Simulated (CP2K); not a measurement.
**C2H3BClFS (SMILES F/C=C(\Cl)BS): GFN2-xTB**

What is the vertical electron affinity of C2H3BClFS at GFN2-xTB? 

The calculation is run with CP2K 2026.2.

2 further runs of the same task are left out: 2 set aside as unsound or not needed.

### 1 The structure to begin with

C2H3BClFS has 9 atoms, charge 0, and is taken as a singlet. SMILES: `F/C=C(\Cl)BS`. Geometry: relaxed at GFN2-xTB. This is one conformer, not always the lowest.

Bond lengths: F1–C2 1.333 Å, C2–C3 1.337 Å, C3–Cl4 1.745 Å, C3–B5 1.548 Å, B5–S6 1.761 Å, C2–H7 1.080 Å, B5–H8 1.167 Å, S6–H9 1.331 Å. Angles: F1–C2–C3 124.1°, C2–C3–Cl4 118.0°, C2–C3–B5 122.0°, Cl4–C3–B5 119.9°, C3–B5–S6 118.7°, F1–C2–H7 112.3°, C3–C2–H7 123.5°, C3–B5–H8 120.2°, S6–B5–H8 121.1°, B5–S6–H9 98.4°.

### 2 Energy and gradient at GFN2-xTB

The input, qs.inp:

```
&GLOBAL
    PROJECT qs
    RUN_TYPE ENERGY_FORCE
    PRINT_LEVEL MEDIUM
&END GLOBAL

&FORCE_EVAL
    METHOD Quickstep
    &DFT
        CHARGE 0
        MULTIPLICITY 1
        &QS
            METHOD XTB
            EPS_DEFAULT 1.0E-10
            &XTB
                GFN_TYPE TBLITE
                &TBLITE
                    METHOD GFN2
                &END TBLITE
                CHECK_ATOMIC_CHARGES F
            &END XTB
        &END QS
        &POISSON
            PERIODIC NONE
            POISSON_SOLVER ANALYTIC
        &END POISSON
        &SCF
            SCF_GUESS ATOMIC
            EPS_SCF 1.0E-07
            MAX_SCF 150
            ADDED_MOS 2
            &DIAGONALIZATION
                ALGORITHM STANDARD
            &END DIAGONALIZATION
            &MIXING
                METHOD DIRECT_P_MIXING
                ALPHA 0.4
            &END MIXING
        &END SCF
        &PRINT
            &MOMENTS
                PERIODIC F
                REFERENCE COM
                MAX_MOMENT 1
            &END MOMENTS
            &MO ON
                ENERGIES T
                OCCUPATION_NUMBERS T
                NDIGITS 6
                &EACH
                    QS_SCF 0
                &END EACH
                ADD_LAST NUMERIC
            &END MO
            &HIRSHFELD OFF
            &END HIRSHFELD
        &END PRINT
    &END DFT
    &SUBSYS
        &CELL
            ABC [angstrom] 19 20.2 19.9
            PERIODIC NONE
        &END CELL
        &COORD
            UNIT bohr
            F      2.3857036    -3.7427160    -3.1590741
            C      1.7778921    -2.3703969    -1.1353664
            C      0.0726411    -0.5072592    -1.1460055
            Cl    -1.4632149     0.1712470    -3.9845631
            B     -0.5518756     1.0384612     1.2583119
            S     -2.7675039     3.5104308     1.0365904
            H      2.8250461    -2.9310408     0.5247769
            H      0.4318591     0.5585464     3.1720187
            H     -2.7105665     4.2727464     3.4333111
        &END COORD
        &TOPOLOGY
            &CENTER_COORDINATES
            &END CENTER_COORDINATES
        &END TOPOLOGY
    &END SUBSYS
    &PRINT
        &FORCES ON
        &END FORCES
    &END PRINT
&END FORCE_EVAL
```

On the command line:

```bash
$ OMP_NUM_THREADS=1 cp2k.psmp -i qs.inp -o qs.out
```

Standard output:

```text
CP2K| version string:                                       CP2K version 2026.2
[...]
 GLOBAL| Method name                                                        CP2K
[...]
 GLOBAL| Run type                                                   ENERGY_FORCE
[...]
                             - Atoms:                                          9
[...]
                             - Spherical basis functions:                     37
[...]
 Number of electrons:                                                         34
[...]
  *** SCF run converged in    23 steps ***
[...]
  Fermi energy:                                                -0.33027098411661
[...]
 TB_DIPOLE| Moment [Debye]          0.29859267       1.00223626       3.76852266
 TB_DIPOLE| Derivative [a.u.]       0.00000000       0.00000000       0.00000000
[...]
 ENERGY| Total FORCE_EVAL ( QS ) energy [hartree]            -19.562744286604211
 FORCES| Atomic forces [hartree/bohr]
 FORCES|   Atom     x               y               z               |f|
 FORCES|      1 -3.98984718E-05 -5.63570933E-05 -4.26663183E-05   8.11691120E-05
 FORCES|      2  7.13913366E-05 -4.84516848E-05  6.75717625E-05   1.09591203E-04
 FORCES|      3 -3.78796622E-05  1.24062253E-04 -3.26183452E-05   1.33754506E-04
 FORCES|      4  1.88441140E-05  9.17716206E-05 -7.54938117E-06   9.39900215E-05
 FORCES|      5 -1.48225534E-04 -1.83500747E-04  1.07652218E-05   2.36133909E-04
 FORCES|      6 -1.15235920E-05  4.50508024E-05  1.41378885E-04   1.48829960E-04
 FORCES|      7  6.13333955E-05 -5.33455074E-05  6.22172317E-05   1.02364606E-04
 FORCES|      8  1.15118794E-04  9.76976063E-05 -7.42011910E-05   1.68234883E-04
 FORCES|      9 -2.91603803E-05 -1.69272501E-05 -1.24897865E-04   1.29368993E-04
 FORCES| Sum    -1.53712763E-16 -2.02129166E-16  5.72187697E-17
 FORCES| Total atomic force                                       2.60303287E-16
[...]
```

Run time: 0.95 s. Hardware: 1 thread of Intel Xeon Platinum 8488C (Sapphire Rapids), shared host; peak memory 0.19 GiB.

### 3 The doublet anion, same level

The input, calc.inp:

```
&GLOBAL
 PROJECT calc
 RUN_TYPE ENERGY_FORCE
 PRINT_LEVEL MEDIUM
&END GLOBAL

&FORCE_EVAL
 METHOD QS
 &DFT
  CHARGE -1
  MULTIPLICITY 2
  LSD T
  &QS
   METHOD XTB
   EPS_DEFAULT 1.0E-10
   &XTB
    GFN_TYPE TBLITE
    &TBLITE
     METHOD GFN2
    &END TBLITE
    CHECK_ATOMIC_CHARGES F
   &END XTB
  &END QS
  &POISSON
   PERIODIC NONE
   POISSON_SOLVER ANALYTIC
  &END POISSON
  &SCF
   SCF_GUESS ATOMIC
   EPS_SCF 1.0E-07
   MAX_SCF 150
   ADDED_MOS 4
   &DIAGONALIZATION
    ALGORITHM STANDARD
   &END DIAGONALIZATION
   &MIXING
    METHOD DIRECT_P_MIXING
    ALPHA 0.4
   &END MIXING
  &END SCF
  &PRINT
   &MOMENTS
    PERIODIC F
    REFERENCE COM
    MAX_MOMENT 1
   &END MOMENTS
   &MO ON
    ENERGIES T
    OCCUPATION_NUMBERS T
    NDIGITS 6
    &EACH
     QS_SCF 0
    &END EACH
    ADD_LAST NUMERIC
   &END MO
   &HIRSHFELD OFF
   &END HIRSHFELD
  &END PRINT
 &END DFT
 &SUBSYS
  &CELL
   ABC 19 20.2 19.9
   PERIODIC NONE
  &END CELL
  &COORD
   UNIT bohr
   F      2.3857036    -3.7427160    -3.1590741
   C      1.7778921    -2.3703969    -1.1353664
   C      0.0726411    -0.5072592    -1.1460055
   Cl    -1.4632149     0.1712470    -3.9845631
   B     -0.5518756     1.0384612     1.2583119
   S     -2.7675039     3.5104308     1.0365904
   H      2.8250461    -2.9310408     0.5247769
   H      0.4318591     0.5585464     3.1720187
   H     -2.7105665     4.2727464     3.4333111
  &END COORD
  &TOPOLOGY
   &CENTER_COORDINATES
   &END CENTER_COORDINATES
  &END TOPOLOGY
 &END SUBSYS
 &PRINT
  &FORCES ON
  &END FORCES
 &END PRINT
&END FORCE_EVAL
```

On the command line:

```bash
$ OMP_NUM_THREADS=1 cp2k.psmp -i calc.inp > calc.out 2>&1
```

Standard output:

```text
CP2K| version string:                                       CP2K version 2026.2
[...]
 GLOBAL| Method name                                                        CP2K
[...]
 GLOBAL| Run type                                                   ENERGY_FORCE
[...]
                             - Atoms:                                          9
[...]
                             - Spherical basis functions:                     37
[...]
 Number of electrons:                                                         18
[...]
  *** SCF run converged in    19 steps ***
[...]
  Fermi energy:                                                -0.06845295997238
[...]
 TB_DIPOLE| Moment [Debye]         -0.27203942       0.47211290       0.49538914
 TB_DIPOLE| Derivative [a.u.]       0.00000000       0.00000000       0.00000000
[...]
 ENERGY| Total FORCE_EVAL ( QS ) energy [hartree]            -19.750594035099187
 FORCES| Atomic forces [hartree/bohr]
 FORCES|   Atom     x               y               z               |f|
 FORCES|      1  1.17808716E-02 -2.44658256E-02 -3.22023619E-02   4.21231251E-02
 FORCES|      2  1.75440351E-02 -1.17155010E-02  2.19468493E-02   3.04419172E-02
 FORCES|      3 -2.73988268E-02  4.43648551E-02  4.02161228E-02   6.58503805E-02
 FORCES|      4 -2.71544150E-03  4.09094968E-04 -8.39206807E-03   8.82993702E-03
 FORCES|      5  2.50905082E-02 -3.95087972E-02 -2.95285092E-02   5.53390596E-02
 FORCES|      6 -2.68991605E-02  3.06933172E-02  9.13035115E-05   4.08124110E-02
 FORCES|      7 -4.21407454E-04  8.97844226E-04  9.36671977E-04   1.36420779E-03
 FORCES|      8  2.75715860E-03 -4.37557932E-04  6.65165704E-03   7.21373148E-03
 FORCES|      9  2.62262836E-04 -2.37429740E-04  2.80334643E-04   4.51378099E-04
 FORCES| Sum    -6.31005664E-17 -3.87873327E-17 -1.04354459E-16
 FORCES| Total atomic force                                       1.27968714E-16
[...]
```

Run time: 0.97 s. Hardware: 1 thread of Intel Xeon Platinum 8488C (Sapphire Rapids), shared host; peak memory 0.19 GiB.

### 4 Summary of results

Level: GFN2-xTB.

| quantity | value |
| --- | --- |
| singlet C2H3BClFS: total energy | -19.56274 Eh |
| singlet C2H3BClFS: dipole moment (from atomic charges alone) | 3.91 D |
| singlet C2H3BClFS: HOMO energy | -11.07 eV |
| singlet C2H3BClFS: LUMO energy | -8.11 eV |
| singlet C2H3BClFS: HOMO–LUMO gap | 2.96 eV |
| singlet C2H3BClFS: largest force on an atom | 0.012 eV/Å |
| doublet anion: total energy | -19.75059 Eh |
| doublet anion: HOMO energy (highest over α and β) | -2.07 eV |
| doublet anion: LUMO energy (lowest over α and β) | -1.65 eV |
| doublet anion: largest force on an atom | 3.386 eV/Å |
| vertical electron affinity (to the doublet anion) | 5.112 eV |

In words: At fixed nuclei the extra electron is bound by 5.11 eV (493 kJ/mol). A minimal valence basis can't be trusted even for the sign of an electron affinity. No empirical shift is applied, and without it xTB methods put this difference several eV too high. The dipole (singlet C2H3BClFS) comes from point charges on the atoms alone, without atomic dipoles, so it is partial.
